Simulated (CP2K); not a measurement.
# AlPNH4OF (SMILES [NH2][Al]([F])[PH]O): PBE0/TZV2P-MOLOPT-PBE0-GTH (core potential)

What is the energy change on altering one bond length of AlPNH4OF at PBE0/TZV2P-MOLOPT-PBE0-GTH (core potential)? 

The results are computed with CP2K 2026.2.

2 further runs of the same task are left out: 2 that didn't finish. Runs told in other sessions of the task aren't counted.

**1. The system as given**

AlPNH4OF: 9 atoms, total charge 0, spin state singlet. As SMILES, `[NH2][Al]([F])[PH]O`. The shape is that of a PBE0-D4/def2-TZVP optimisation. This is one conformer, not always the lowest.

Bond lengths: N1–Al2 1.755 Å, Al2–F3 1.652 Å, Al2–P4 2.334 Å, P4–O5 1.677 Å, N1–H6 1.007 Å, N1–H7 1.006 Å, P4–H8 1.430 Å, O5–H9 0.960 Å. Angles: N1–Al2–F3 119.8°, N1–Al2–P4 121.0°, F3–Al2–P4 119.0°, Al2–P4–O5 96.2°, Al2–N1–H6 122.5°, Al2–N1–H7 126.3°, Al2–P4–H8 92.8°, O5–P4–H8 100.3°, P4–O5–H9 109.0°, H6–N1–H7 111.1°.

**2. A single-point energy at PBE0/TZV2P-MOLOPT-PBE0-GTH (core potential)**

Contents of qs.inp:

```
&GLOBAL
   PROJECT qs
   RUN_TYPE ENERGY
   PRINT_LEVEL MEDIUM
&END GLOBAL

&FORCE_EVAL
   METHOD QS
   &DFT
      BASIS_SET_FILE_NAME BASIS_MOLOPT_UZH
      BASIS_SET_FILE_NAME BASIS_ADMM_UZH
      POTENTIAL_FILE_NAME POTENTIAL_UZH
      &QS
         METHOD GPW
         EPS_DEFAULT 1.0E-10
      &END QS
      &MGRID
         CUTOFF 400
         REL_CUTOFF 50
         NGRIDS 4
      &END MGRID
      &POISSON
         PERIODIC NONE
         POISSON_SOLVER MULTIPOLE
      &END POISSON
      &SCF
         SCF_GUESS ATOMIC
         EPS_SCF 1.0E-06
         MAX_SCF 80
         ADDED_MOS 3
         &DIAGONALIZATION
            ALGORITHM STANDARD
         &END DIAGONALIZATION
         &MIXING
            METHOD DIRECT_P_MIXING
            ALPHA 0.4
         &END MIXING
      &END SCF
      &XC
         &XC_FUNCTIONAL
            &PBE
               SCALE_X 0.75
               SCALE_C 1.0
            &END PBE
         &END XC_FUNCTIONAL
         &HF
            FRACTION 0.25
            &SCREENING
               EPS_SCHWARZ 1.0E-09
            &END SCREENING
            &MEMORY
               MAX_MEMORY 1050
            &END MEMORY
         &END HF
      &END XC
      &AUXILIARY_DENSITY_MATRIX_METHOD
         ADMM_TYPE ADMMS
         EXCH_CORRECTION_FUNC PBEX
      &END AUXILIARY_DENSITY_MATRIX_METHOD
      &PRINT
         &MOMENTS
            PERIODIC F
            REFERENCE COM
            MAX_MOMENT 1
         &END MOMENTS
         &MO ON
            ENERGIES T
            OCCUPATION_NUMBERS T
            NDIGITS 6
            &EACH
               QS_SCF 0
            &END EACH
            ADD_LAST NUMERIC
         &END MO
         &HIRSHFELD OFF
         &END HIRSHFELD
      &END PRINT
   &END DFT
   &SUBSYS
      &CELL
         ABC 12.1 10.4 9.3
         PERIODIC NONE
      &END CELL
      &COORD
         N      7.652400     6.181950     4.371350
         Al     7.045600     4.604450     4.842350
         F      8.068500     3.499950     5.523150
         P      4.840500     3.981250     4.398750
         O      4.273300     5.528450     4.085650
         H      7.057100     6.900050     3.991250
         H      8.594900     6.516250     4.484750
         H      4.520000     3.867150     5.787450
         H      3.505100     5.470350     3.512550
      &END COORD
      &KIND N
         BASIS_SET ORB TZV2P-MOLOPT-PBE0-GTH-q5
         BASIS_SET AUX_FIT admm-tzp-q5
         POTENTIAL GTH-PBE0-q5
      &END KIND
      &KIND Al
         BASIS_SET ORB TZV2P-MOLOPT-PBE0-GTH-q3
         BASIS_SET AUX_FIT admm-tzp-q3
         POTENTIAL GTH-PBE0-q3
      &END KIND
      &KIND F
         BASIS_SET ORB TZV2P-MOLOPT-PBE0-GTH-q7
         BASIS_SET AUX_FIT admm-tzp-q7
         POTENTIAL GTH-PBE0-q7
      &END KIND
      &KIND P
         BASIS_SET ORB TZV2P-MOLOPT-PBE0-GTH-q5
         BASIS_SET AUX_FIT admm-tzp-q5
         POTENTIAL GTH-PBE0-q5
      &END KIND
      &KIND O
         BASIS_SET ORB TZV2P-MOLOPT-PBE0-GTH-q6
         BASIS_SET AUX_FIT admm-tzp-q6
         POTENTIAL GTH-PBE0-q6
      &END KIND
      &KIND H
         BASIS_SET ORB TZV2P-MOLOPT-PBE0-GTH-q1
         BASIS_SET AUX_FIT admm-tzp-q1
         POTENTIAL GTH-PBE0-q1
      &END KIND
   &END SUBSYS
&END FORCE_EVAL
```

Command:

```
$ OMP_NUM_THREADS=1 cp2k.psmp qs.inp > qs.out
```

The log of the run:

```text
CP2K| version string:                                       CP2K version 2026.2
[...]
 GLOBAL| Method name                                                        CP2K
[...]
 GLOBAL| Run type                                                         ENERGY
[...]
 DFT| Spin restricted Kohn-Sham (RKS) calculation                            RKS
 DFT| Multiplicity                                                             1
[...]
 DFT| Charge                                                                   0
[...]
 FUNCTIONAL| PBE:
 QS| Method:                                                                 GPW
[...]
 QS| Density cutoff [a.u.]:                                                200.0
[...]
 QS| Relative density cutoff [a.u.]:                                        25.0
[...]
                             - Atoms:                                          9
[...]
                             - Spherical basis functions:                    201
[...]
 Number of electrons:                                                         30
[...]
     1 P_Mix/Diag. 0.40E+00    5.6     1.91718807       -58.9475016697 -5.89E+01
[...]
    16 DIIS/Diag.  0.72E-06    2.8     0.00000044       -61.2875987025 -2.32E-12
  *** SCF run converged in    16 steps ***
[...]
  Overlap energy of the core charge distribution:               0.00000028775403
  Self energy of the core charge distribution:               -159.84482481435779
  Core Hamiltonian energy:                                     44.20457801127812
  Hartree energy:                                              68.98851024105274
  Exchange-correlation energy:                                -11.25872226097570
  Hartree-Fock Exchange energy:                                -3.37714016720523
  Total energy:                                               -61.28759870245383
[...]
                     Mulliken Population Analysis
 #  Atom  Element  Kind  Atomic population                           Net charge
       1     N        1          5.459285                             -0.459285
       2     Al       2          1.983946                              1.016054
       3     F        3          7.499728                             -0.499728
       4     P        4          5.055651                             -0.055651
       5     O        5          6.345686                             -0.345686
       6     H        6          0.891230                              0.108770
       7     H        6          0.902950                              0.097050
       8     H        6          1.003699                             -0.003699
       9     H        6          0.857825                              0.142175
 # Total charge                             30.000000                 -0.000000
[...]
  Dipole moment [Debye]
    X= -0.1158771E+01 Y=  0.1718587E+01 Z= -0.9972257E+00  Total=      2.3001630
 ENERGY| Total FORCE_EVAL ( QS ) energy [hartree]            -61.287598702453828
[...]
```

Run time: 48 s. Hardware: 1 thread of Arm Neoverse V2, shared host; peak memory 1.1 GiB.

**3. The distorted shape at the same level**

Contents of mol.inp:

```
&GLOBAL
   PROJECT mol
   RUN_TYPE ENERGY
   PRINT_LEVEL MEDIUM
&END

&FORCE_EVAL
   METHOD QUICKSTEP
   &DFT
      BASIS_SET_FILE_NAME BASIS_MOLOPT_UZH
      BASIS_SET_FILE_NAME BASIS_ADMM_UZH
      POTENTIAL_FILE_NAME POTENTIAL_UZH
      CHARGE 0
      MULTIPLICITY 1
      ! Quickstep
      &QS
         METHOD GPW
         EPS_DEFAULT 1.0E-10
      &END
      ! real-space grids
      &MGRID
         CUTOFF 400
         REL_CUTOFF 50
         NGRIDS 4
      &END
      &POISSON
         PERIODIC NONE
         POISSON_SOLVER MULTIPOLE
      &END
      ! SCF settings
      &SCF
         SCF_GUESS ATOMIC
         EPS_SCF 1.0E-06
         MAX_SCF 80
         ADDED_MOS 10
         &DIAGONALIZATION
            ALGORITHM STANDARD
         &END
         &MIXING
            METHOD DIRECT_P_MIXING
            ALPHA 0.4
         &END
      &END
      ! functional
      &XC
         &XC_FUNCTIONAL
            &PBE
               SCALE_X 0.75
               SCALE_C 1.0
            &END
         &END
         ! exact exchange
         &HF
            FRACTION 0.25
            &SCREENING
               EPS_SCHWARZ 1.0E-09
               SCREEN_ON_INITIAL_P F
            &END
            &INTERACTION_POTENTIAL
               POTENTIAL_TYPE COULOMB
            &END
            &MEMORY
               MAX_MEMORY 1050
            &END
         &END
      &END
      &AUXILIARY_DENSITY_MATRIX_METHOD
         ADMM_TYPE ADMMS
         EXCH_CORRECTION_FUNC PBEX
      &END
      ! extra output
      &PRINT
         &MOMENTS
            PERIODIC F
            REFERENCE COM
            MAX_MOMENT 1
         &END
         &MO ON
            ENERGIES T
            OCCUPATION_NUMBERS T
            NDIGITS 6
            &EACH
               QS_SCF 0
            &END
            ADD_LAST NUMERIC
         &END
         &HIRSHFELD OFF
         &END
      &END
   &END
   &SUBSYS
      &CELL
         ABC [angstrom] 12.1 10.4 9.7
         PERIODIC NONE
      &END
      &COORD
         N      1.585351     1.038830    -0.602416
         Al     0.978551    -0.538670    -0.131416
         F      2.001451    -1.643170     0.549384
         P     -1.226549    -1.161870    -0.575016
         O     -1.793749     0.385330    -0.888116
         H      0.990051     1.756930    -0.982516
         H      2.527851     1.373130    -0.489016
         H     -1.643200    -1.310200     1.230300
         H     -2.561949     0.327230    -1.461216
      &END
      &TOPOLOGY
         &CENTER_COORDINATES
         &END
      &END
      &KIND N
         BASIS_SET ORB TZV2P-MOLOPT-PBE0-GTH-q5
         BASIS_SET AUX_FIT admm-tzp-q5
         POTENTIAL GTH-PBE0-q5
      &END
      &KIND Al
         BASIS_SET ORB TZV2P-MOLOPT-PBE0-GTH-q3
         BASIS_SET AUX_FIT admm-tzp-q3
         POTENTIAL GTH-PBE0-q3
      &END
      &KIND F
         BASIS_SET ORB TZV2P-MOLOPT-PBE0-GTH-q7
         BASIS_SET AUX_FIT admm-tzp-q7
         POTENTIAL GTH-PBE0-q7
      &END
      &KIND P
         BASIS_SET ORB TZV2P-MOLOPT-PBE0-GTH-q5
         BASIS_SET AUX_FIT admm-tzp-q5
         POTENTIAL GTH-PBE0-q5
      &END
      &KIND O
         BASIS_SET ORB TZV2P-MOLOPT-PBE0-GTH-q6
         BASIS_SET AUX_FIT admm-tzp-q6
         POTENTIAL GTH-PBE0-q6
      &END
      &KIND H
         BASIS_SET ORB TZV2P-MOLOPT-PBE0-GTH-q1
         BASIS_SET AUX_FIT admm-tzp-q1
         POTENTIAL GTH-PBE0-q1
      &END
   &END
&END
```

Command:

```
$ OMP_NUM_THREADS=1 cp2k.psmp -i mol.inp > mol.out 2>&1
```

The log of the run:

```text
CP2K| version string:                                       CP2K version 2026.2
[...]
 GLOBAL| Method name                                                        CP2K
[...]
 GLOBAL| Run type                                                         ENERGY
[...]
 DFT| Spin restricted Kohn-Sham (RKS) calculation                            RKS
 DFT| Multiplicity                                                             1
[...]
 DFT| Charge                                                                   0
[...]
 FUNCTIONAL| PBE:
 QS| Method:                                                                 GPW
[...]
 QS| Density cutoff [a.u.]:                                                200.0
[...]
 QS| Relative density cutoff [a.u.]:                                        25.0
[...]
                             - Atoms:                                          9
[...]
                             - Spherical basis functions:                    201
[...]
 Number of electrons:                                                         30
[...]
     1 P_Mix/Diag. 0.40E+00    5.6     1.66989621       -58.8519627267 -5.89E+01
[...]
    17 DIIS/Diag.  0.64E-06    2.7     0.00000036       -61.2519540492 -2.20E-12
  *** SCF run converged in    17 steps ***
[...]
  Overlap energy of the core charge distribution:               0.00000028103339
  Self energy of the core charge distribution:               -159.84482481435779
  Core Hamiltonian energy:                                     44.00440888502803
  Hartree energy:                                              69.13691276749741
  Exchange-correlation energy:                                -11.19618575526129
  Hartree-Fock Exchange energy:                                -3.35226541314237
  Total energy:                                               -61.25195404920265
[...]
                     Mulliken Population Analysis
 #  Atom  Element  Kind  Atomic population                           Net charge
       1     N        1          5.459805                             -0.459805
       2     Al       2          1.979144                              1.020856
       3     F        3          7.498842                             -0.498842
       4     P        4          5.084772                             -0.084772
       5     O        5          6.321098                             -0.321098
       6     H        6          0.891558                              0.108442
       7     H        6          0.902100                              0.097900
       8     H        6          1.006734                             -0.006734
       9     H        6          0.855948                              0.144052
 # Total charge                             30.000000                  0.000000
[...]
  Dipole moment [Debye]
    X= -0.9868617E+00 Y=  0.1883900E+01 Z= -0.1593635E+01  Total=      2.6575646
 ENERGY| Total FORCE_EVAL ( QS ) energy [hartree]            -61.251954049202645
[...]
```

It took 51 s on 1 thread of Arm Neoverse V2, shared host; peak memory 1.1 GiB.

**4. Results**

Level: PBE0/TZV2P-MOLOPT-PBE0-GTH (core potential).

| quantity | value |
| --- | --- |
| first shape: total energy | -61.28760 Eh |
| first shape: dipole moment | 2.30 D |
| first shape: HOMO energy | -6.98 eV |
| first shape: LUMO energy | -0.77 eV |
| first shape: HOMO–LUMO gap | 6.21 eV |
| distorted shape: total energy | -61.25195 Eh |
| distorted shape: dipole moment | 2.66 D |
| distorted shape: HOMO energy | -7.09 eV |
| distorted shape: LUMO energy | -1.01 eV |
| distorted shape: HOMO–LUMO gap | 6.08 eV |
| energy change with the P4–H8 bond stretched from 1.430 to 1.859 Å | 0.970 eV |

What this shows: With the P4–H8 bond stretched from 1.430 to 1.859 Å the energy rises by 0.97 eV (93.6 kJ/mol).
